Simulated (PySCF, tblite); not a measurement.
# C₅H₁₆P₂Si: deprotonation

Aim: compute the deprotonation of C₅H₁₆P₂Si (`C[SiH](C)P(C)CCP`).

Computed with tblite 0.8.0 and PySCF 2.14.0 and routines of our own; the level stands in each step. Atoms count from 0.

### Step 1. The system as given

24 atoms, charge 0, multiplicity 1; geometry from: start built from the parent or by distance geometry.

### Step 2. Optimising the geometry with GFN2-xTB

What the job is given:

```
{"job": {"kind": "relax", "xc": "GFN2-xTB", "basis": "xTB"}, "charge": 0, "multiplicity": 1}
C     -3.344300    -0.092700     0.328200
Si    -1.715700    -0.757800    -0.148600
C     -1.453400    -2.508600     0.468100
P     -0.122800     0.541600     0.761600
C     -0.382400     2.070400    -0.161200
C      1.372400    -0.142000    -0.086000
C      2.655900     0.606000     0.327100
P      4.165900    -0.075000    -0.506800
H     -3.493300    -0.084400     1.417500
H     -3.497100     0.935500    -0.023400
H     -4.171300    -0.694300    -0.106300
H     -1.520800    -0.700300    -1.594700
H     -2.241000    -3.162200     0.055200
H     -0.484000    -2.896700     0.167500
H     -1.557000    -2.549800     1.555100
H     -0.360500     1.909900    -1.233000
H     -1.339000     2.537900     0.085400
H      0.397700     2.790100     0.067500
H      1.482200    -1.196200     0.188400
H      1.258700    -0.081200    -1.155800
H      2.802900     0.535100     1.425600
H      2.583300     1.670900     0.093400
H      5.066400     0.953400    -0.107400
H      3.873600     0.429900    -1.802200
```

The run is started by

```sh
> OMP_NUM_THREADS=1 python redox_run.py task.json out
```

The driver reads the jobs from task.json and runs them one after another.

Log:

```text
step      E/eV     max force
  0    -696.45358    2.437
  1    -696.60246    0.726
  2    -696.63603    0.449
  3    -696.66238    0.350
  4    -696.67505    0.333
  5    -696.68288    0.233
  6    -696.68647    0.139
  7    -696.68840    0.126
  8    -696.68972    0.121
  9    -696.69078    0.095
 10    -696.69155    0.074
 11    -696.69203    0.067
 12    -696.69234    0.052
 13    -696.69260    0.035
 14    -696.69281    0.038
 15    -696.69300    0.034
 16    -696.69315    0.036
 17    -696.69327    0.026
 18    -696.69338    0.027
 19    -696.69349    0.031
 20    -696.69360    0.025
 21    -696.69372    0.029
 22    -696.69383    0.026
 23    -696.69390    0.018
 24    -696.69395    0.017
 25    -696.69400    0.018
 26    -696.69406    0.021
 27    -696.69415    0.022
 28    -696.69426    0.021
 29    -696.69437    0.024
 30    -696.69446    0.021
 31    -696.69455    0.023
 32    -696.69464    0.025
 33    -696.69473    0.017
 34    -696.69479    0.014
 35    -696.69483    0.012
 36    -696.69487    0.013
 37    -696.69493    0.017
 38    -696.69499    0.017
 39    -696.69505    0.015
 40    -696.69510    0.021
 41    -696.69517    0.021
 42    -696.69527    0.025
 43    -696.69541    0.033
 44    -696.69557    0.032
 45    -696.69573    0.030
 46    -696.69586    0.027
 47    -696.69596    0.024
 48    -696.69603    0.020
 49    -696.69607    0.014
 50    -696.69610    0.010
```

Relaxation path: (not every step is listed)

```tsv
step	energy from step 0 (eV)	largest force (eV/Å)
0	0.0000	2.4369
1	-0.1489	0.7261
2	-0.1825	0.4490
3	-0.2088	0.3500
4	-0.2215	0.3326
5	-0.2293	0.2329
6	-0.2329	0.1386
7	-0.2348	0.1257
8	-0.2361	0.1209
11	-0.2385	0.0670
14	-0.2392	0.0381
17	-0.2397	0.0257
20	-0.2400	0.0245
23	-0.2403	0.0177
26	-0.2405	0.0211
29	-0.2408	0.0239
32	-0.2411	0.0248
35	-0.2413	0.0116
38	-0.2414	0.0168
41	-0.2416	0.0214
44	-0.2420	0.0319
45	-0.2422	0.0304
46	-0.2423	0.0270
47	-0.2424	0.0241
48	-0.2424	0.0199
49	-0.2425	0.0142
50	-0.2425	0.0103
```

Distances of close pairs at the start and the end, largest changes first:

```tsv
bond	before (Å)	after (Å)	change (Å)
C0–Si1	1.823	1.903	+0.081
P3–C4	1.804	1.854	+0.049
P7–H22	1.424	1.394	-0.030
Si1–C2	1.875	1.903	+0.028
C0–H10	1.111	1.085	-0.026
P7–H23	1.421	1.396	-0.025
Si1–H11	1.460	1.481	+0.021
C5–C6	1.542	1.523	-0.019
```

The end geometry stands in the next job.

### Step 3. Harmonic vibrations with GFN2-xTB

What the job is given:

```
{"job": {"kind": "ir", "xc": "GFN2-xTB", "basis": "xTB"}, "charge": 0, "multiplicity": 1}
C     -3.371598    -0.079989     0.315545
Si    -1.661366    -0.744181    -0.190536
C     -1.445389    -2.519639     0.458837
P     -0.114036     0.551729     0.817087
C     -0.363912     2.107597    -0.158839
C      1.384516    -0.112234    -0.074232
C      2.654089     0.615340     0.348817
P      4.146666    -0.127885    -0.490675
H     -3.455222    -0.017111     1.396674
H     -3.552469     0.911610    -0.087153
H     -4.162382    -0.731183    -0.041150
H     -1.572511    -0.758637    -1.669073
H     -2.248644    -3.159574     0.108870
H     -0.507804    -2.957290     0.130660
H     -1.454869    -2.538386     1.544883
H     -0.276711     1.928327    -1.229057
H     -1.354359     2.496484     0.064741
H      0.368940     2.853299     0.146081
H      1.470238    -1.172283     0.178187
H      1.243470    -0.032450    -1.156808
H      2.793449     0.516819     1.429499
H      2.589509     1.679562     0.110734
H      5.004147     0.928632    -0.187232
H      3.862777     0.400972    -1.750748
```

Log:

```text
mode    cm-1     km/mol
  1      20.2      0.42
  2      59.2      0.85
  3      61.9      2.41
  4      67.3      1.18
  5     100.6      0.04
  6     104.7      0.33
  7     126.2      0.84
  8     149.4      0.83
  9     168.6      5.15
 10     177.8      4.83
 11     187.7      1.73
 12     207.8      2.42
 13     228.1      1.16
 14     237.5      0.51
 15     302.3      3.72
 16     466.2     33.42
 17     588.1    182.20
 18     615.3     58.67
 19     694.0     24.47
 20     695.4      8.46
 21     706.0      5.48
 22     729.5      3.24
 23     738.0     16.01
 24     755.6     22.21
 25     778.3      4.51
 26     799.3      0.03
 27     826.2    152.26
 28     830.8     86.09
 29     843.9    217.25
 30     850.7     78.39
 31     876.3     12.14
 32     884.0      1.04
 33     954.4     30.78
 34    1061.1      1.01
 35    1078.6      4.06
 36    1143.6     12.33
 37    1173.7     10.61
 38    1243.5      1.93
 39    1264.2      0.65
 40    1319.8      0.86
 41    1365.7     14.83
 42    1367.7      7.40
 43    1443.8      2.35
 44    1444.4      0.25
 45    1453.7      1.30
 46    1466.5      7.18
 47    1480.0      0.55
 48    1483.9      0.26
 49    1485.1      0.27
 50    1489.9      0.29
 51    2092.1    279.50
 52    2255.0    116.82
 53    2330.3    184.42
 54    2915.4     14.09
 55    2941.9     13.40
 56    2953.1      2.56
 57    2955.8     20.65
 58    2989.4     10.75
 59    2998.9     14.14
 60    3024.6     11.98
 61    3035.6      6.96
 62    3039.4     37.08
 63    3043.8     22.99
 64    3045.7     18.68
 65    3048.8      5.95
 66    3053.0     48.41
ZPE 504.340  H(298)-E 545.453  G(298)-E 397.646 kJ/mol  S 495.75 J/(mol K)
```

Which atoms move in the most intense modes:

```tsv
cm⁻¹	km/mol	atoms
588	182.2	H11 89 %
826	152.3	H13 22 %, Si1 20 %, H9 17 %, C2 10 %
831	86.1	H8 20 %, H9 17 %, H14 17 %, H13 13 %
844	217.2	H22 18 %, H12 16 %, H10 14 %
851	78.4	H22 37 %
2092	279.5	H11 97 %
2255	116.8	H23 57 %, H22 40 %
2330	184.4	H22 56 %, H23 40 %
```

### Step 4. Single point (C₅H₁₆P₂Si): M06-2X/ma-def2-SVP

Geometry: GFN2-xTB.

Settings changed since step 3:

```diff
@@ -1,2 +1,2 @@
-{"job": {"kind": "ir", "xc": "GFN2-xTB", "basis": "xTB"}, "charge": 0, "multiplicity": 1}
+{"job": {"kind": "sp", "xc": "M06-2X", "basis": "ma-def2-SVP", "grid": 3}, "charge": 0, "multiplicity": 1}
 C     -3.371598    -0.079989     0.315545
```

Log:

```text
coarse grid: 84688 points
cycle   1  E = -1171.7255231454  dE =  6.082e-01  |g| = 3.488e-01  |ddm| = 4.966e+00
cycle   2  E = -1171.7464420653  dE = -2.092e-02  |g| = 2.482e-01  |ddm| = 8.042e-01
cycle   3  E = -1171.7630981462  dE = -1.666e-02  |g| = 4.284e-02  |ddm| = 3.363e-01
cycle   4  E = -1171.7636112763  dE = -5.131e-04  |g| = 1.297e-02  |ddm| = 1.075e-01
cycle   5  E = -1171.7636615529  dE = -5.028e-05  |g| = 3.897e-03  |ddm| = 3.272e-02
cycle   6  E = -1171.7636659766  dE = -4.424e-06  |g| = 9.598e-04  |ddm| = 7.471e-03
final grid: 285064 points
cycle   7  E = -1171.7629922281  dE = -8.004e-06  |g| = 2.463e-03  |ddm| = 3.073e-02
cycle   8  E = -1171.7629922242  dE =  3.885e-09  |g| = 2.595e-03  |ddm| = 6.587e-03
cycle   9  E = -1171.7629940527  dE = -1.829e-06  |g| = 2.060e-04  |ddm| = 3.801e-03
cycle  10  E = -1171.7629940655  dE = -1.281e-08  |g| = 9.478e-05  |ddm| = 7.615e-04
cycle  11  E = -1171.7629940686  dE = -3.069e-09  |g| = 2.080e-05  |ddm| = 2.616e-04
converged SCF energy = -1171.7629940686
```

Run time: 55 s. Hardware: 1 thread of Intel Xeon Platinum 8488C, shared host; peak memory 0.79 GiB.

### Step 5. Optimising the geometry with GFN2-xTB

This step treats C₅H₁₅P₂Si−, `C[SiH](C)P(C)CC[PH-]`.

What the job is given:

```
{"job": {"kind": "relax", "xc": "GFN2-xTB", "basis": "xTB"}, "charge": -1, "multiplicity": 1}
C     -3.355400    -0.086100     0.310300
Si    -1.672100    -0.735500    -0.213600
C     -1.427900    -2.527300     0.462000
P     -0.116500     0.566400     0.796500
C     -0.367100     2.103800    -0.147500
C      1.373500    -0.114000    -0.083000
C      2.654500     0.621200     0.337800
P      4.158100    -0.118900    -0.485700
H     -3.446200    -0.023900     1.395400
H     -3.561800     0.908900    -0.081800
H     -4.169300    -0.735200    -0.048000
H     -1.581000    -0.765300    -1.669200
H     -2.259800    -3.157200     0.125500
H     -0.500400    -2.959200     0.121800
H     -1.462300    -2.521500     1.545400
H     -0.283100     1.930200    -1.208100
H     -1.353200     2.502700     0.067700
H      0.365400     2.841900     0.142600
H      1.468100    -1.166400     0.186600
H      1.252800    -0.029600    -1.148000
H      2.785900     0.529300     1.434600
H      2.586500     1.684400     0.110000
H      3.874100     0.416200    -1.728900
```

Log:

```text
step      E/eV     max force
  0    -687.74211    1.364
  1    -687.81160    0.554
  2    -687.82518    0.187
  3    -687.82888    0.143
  4    -687.83177    0.159
  5    -687.83399    0.111
  6    -687.83549    0.066
  7    -687.83632    0.062
  8    -687.83700    0.082
  9    -687.83783    0.086
 10    -687.83871    0.065
 11    -687.83937    0.059
 12    -687.83982    0.054
 13    -687.84026    0.054
 14    -687.84086    0.066
 15    -687.84160    0.066
 16    -687.84218    0.047
 17    -687.84249    0.032
 18    -687.84269    0.033
 19    -687.84294    0.040
 20    -687.84326    0.050
 21    -687.84358    0.041
 22    -687.84380    0.031
 23    -687.84396    0.031
 24    -687.84414    0.040
 25    -687.84435    0.041
 26    -687.84454    0.038
 27    -687.84470    0.028
 28    -687.84486    0.035
 29    -687.84506    0.047
 30    -687.84525    0.040
 31    -687.84538    0.028
 32    -687.84546    0.020
 33    -687.84553    0.034
 34    -687.84564    0.044
 35    -687.84580    0.044
 36    -687.84600    0.055
 37    -687.84623    0.055
 38    -687.84646    0.043
 39    -687.84667    0.038
 40    -687.84684    0.033
 41    -687.84696    0.025
 42    -687.84703    0.021
 43    -687.84709    0.015
 44    -687.84714    0.018
 45    -687.84719    0.020
 46    -687.84724    0.024
 47    -687.84729    0.019
 48    -687.84733    0.016
 49    -687.84737    0.017
 50    -687.84742    0.020
 51    -687.84751    0.035
 52    -687.84763    0.041
 53    -687.84777    0.033
 54    -687.84787    0.026
 55    -687.84795    0.024
 56    -687.84802    0.025
 57    -687.84810    0.026
 58    -687.84816    0.017
 59    -687.84819    0.012
 60    -687.84820    0.010
```

Step by step: (not every step is listed)

```tsv
step	energy from step 0 (eV)	largest force (eV/Å)
0	0.0000	1.3644
1	-0.0695	0.5544
2	-0.0831	0.1867
3	-0.0868	0.1427
4	-0.0897	0.1590
5	-0.0919	0.1115
6	-0.0934	0.0662
7	-0.0942	0.0618
8	-0.0949	0.0817
12	-0.0977	0.0544
16	-0.1001	0.0470
20	-0.1011	0.0504
24	-0.1020	0.0402
28	-0.1028	0.0351
32	-0.1033	0.0197
36	-0.1039	0.0547
40	-0.1047	0.0334
44	-0.1050	0.0182
48	-0.1052	0.0161
52	-0.1055	0.0409
55	-0.1058	0.0245
56	-0.1059	0.0247
57	-0.1060	0.0260
58	-0.1060	0.0171
59	-0.1061	0.0117
60	-0.1061	0.0097
```

Close pairs (by a distance rule), those that changed most:

```tsv
bond	before (Å)	after (Å)	change (Å)
C0–Si1	1.879	1.915	+0.036
P3–C4	1.821	1.855	+0.034
Si1–P3	2.266	2.232	-0.034
Si1–H11	1.459	1.485	+0.026
Si1–C2	1.930	1.907	-0.023
C5–H19	1.075	1.096	+0.021
P7–H22	1.383	1.366	-0.017
C5–C6	1.536	1.519	-0.016
```

The final coordinates are the input of the step that follows.

### Step 6. Harmonic vibrations with GFN2-xTB

What the job is given:

```
{"job": {"kind": "ir", "xc": "GFN2-xTB", "basis": "xTB"}, "charge": -1, "multiplicity": 1}
C     -3.388918    -0.109868     0.282852
Si    -1.631087    -0.711510    -0.181669
C     -1.468739    -2.505280     0.446198
P     -0.111054     0.559995     0.845774
C     -0.331001     2.112668    -0.145791
C      1.410638    -0.109667     0.004339
C      2.685070     0.640715     0.352352
P      4.128160    -0.062100    -0.593765
H     -3.489115    -0.014172     1.359503
H     -3.607444     0.859453    -0.153536
H     -4.146019    -0.806925    -0.061769
H     -1.614999    -0.760947    -1.665542
H     -2.295241    -3.123516     0.108965
H     -0.546715    -2.955982     0.094434
H     -1.451063    -2.530434     1.531839
H     -0.179459     1.920524    -1.206906
H     -1.330166     2.510871     0.023079
H      0.400789     2.846016     0.189916
H      1.514911    -1.154692     0.307575
H      1.252890    -0.088125    -1.079760
H      2.910909     0.529362     1.416760
H      2.581755     1.709556     0.138367
H      3.668775     0.408927    -1.790712
```

Log:

```text
mode    cm-1     km/mol
  1      21.4      1.61
  2      59.0      4.62
  3      67.9      5.65
  4      72.2      5.94
  5      98.1      0.21
  6     103.0      0.61
  7     123.9      0.55
  8     147.7      0.78
  9     167.5      8.46
 10     181.6      4.98
 11     201.7      0.88
 12     228.2      6.75
 13     244.3     39.51
 14     256.9      8.91
 15     303.9     10.13
 16     481.8     29.62
 17     589.7    179.07
 18     632.1     72.68
 19     669.4     99.82
 20     685.9     49.87
 21     693.6      4.37
 22     726.1      5.40
 23     738.6     23.94
 24     741.3     22.06
 25     790.1      1.28
 26     800.0      1.83
 27     821.2    135.05
 28     828.1     85.18
 29     844.7    327.44
 30     875.1      1.47
 31     880.0      6.75
 32     964.0      3.06
 33    1023.2      5.26
 34    1086.1     11.06
 35    1165.9     83.67
 36    1247.6      4.58
 37    1251.9      1.02
 38    1308.1      2.61
 39    1361.3      7.42
 40    1363.1      3.54
 41    1440.9      1.79
 42    1452.4      1.32
 43    1464.6      5.64
 44    1471.0      2.84
 45    1490.4      0.37
 46    1494.4      0.31
 47    1498.7      0.20
 48    1503.7      0.26
 49    2058.3    289.63
 50    2349.0    549.67
 51    2891.3     29.34
 52    2895.9     51.59
 53    2939.3     38.05
 54    2944.1     28.44
 55    2982.5     10.71
 56    2997.1     21.01
 57    3001.2     12.23
 58    3032.5     13.75
 59    3035.9     17.65
 60    3039.5     92.24
 61    3041.9     51.54
 62    3043.7     22.37
 63    3052.3     26.94
ZPE 478.308  H(298)-E 518.895  G(298)-E 372.269 kJ/mol  S 491.78 J/(mol K)
```

Which atoms move in the most intense modes:

```tsv
cm⁻¹	km/mol	atoms
590	179.1	H11 88 %
669	99.8	C5 46 %, P3 19 %, C4 13 %
821	135.1	H9 24 %, Si1 15 %, H13 14 %, H11 11 %
828	85.2	H13 21 %, H14 20 %, H8 15 %, H9 11 %
845	327.4	H12 24 %, H10 19 %, Si1 10 %
2058	289.6	H11 97 %
2349	549.7	H22 97 %
3040	92.2	H10 81 %, H12 12 %
```

### Step 7. Single point (C₅H₁₅P₂Si−, C[SiH](C)P(C)CC[PH-]): M06-2X/ma-def2-SVP

Geometry: GFN2-xTB.

Settings changed since step 6:

```diff
@@ -1,2 +1,2 @@
-{"job": {"kind": "ir", "xc": "GFN2-xTB", "basis": "xTB"}, "charge": -1, "multiplicity": 1}
+{"job": {"kind": "sp", "xc": "M06-2X", "basis": "ma-def2-SVP", "grid": 3}, "charge": -1, "multiplicity": 1}
 C     -3.388918    -0.109868     0.282852
```

Log:

```text
coarse grid: 82216 points
cycle   1  E = -1171.0891853145  dE =  6.181e-01  |g| = 4.603e-01  |ddm| = 5.236e+00
cycle   2  E = -1170.7685889617  dE =  3.206e-01  |g| = 7.849e-01  |ddm| = 1.318e+02
cycle   3  E = -1171.1549681690  dE = -3.864e-01  |g| = 1.989e-01  |ddm| = 1.310e+02
cycle   4  E = -1171.1712946675  dE = -1.633e-02  |g| = 6.229e-02  |ddm| = 7.140e-01
cycle   5  E = -1171.1733480635  dE = -2.053e-03  |g| = 1.467e-02  |ddm| = 7.561e-01
cycle   6  E = -1171.1734754589  dE = -1.274e-04  |g| = 9.085e-03  |ddm| = 4.650e-01
cycle   7  E = -1171.1735083186  dE = -3.286e-05  |g| = 2.678e-03  |ddm| = 1.901e-01
cycle   8  E = -1171.1735130530  dE = -4.734e-06  |g| = 8.780e-04  |ddm| = 9.576e-02
final grid: 275256 points
cycle   9  E = -1171.1730127374  dE = -7.794e-06  |g| = 2.554e-03  |ddm| = 5.496e-02
cycle  10  E = -1171.1730126805  dE =  5.689e-08  |g| = 2.791e-03  |ddm| = 1.983e-02
cycle  11  E = -1171.1730148103  dE = -2.130e-06  |g| = 2.279e-04  |ddm| = 5.366e-03
cycle  12  E = -1171.1730148334  dE = -2.310e-08  |g| = 1.204e-04  |ddm| = 3.774e-03
cycle  13  E = -1171.1730148417  dE = -8.340e-09  |g| = 2.482e-05  |ddm| = 2.761e-03
converged SCF energy = -1171.1730148417
```

It took 54 s on 1 thread of Intel Xeon Platinum 8488C, shared host; peak memory 0.79 GiB.

(Continued in part 2 of 4.)
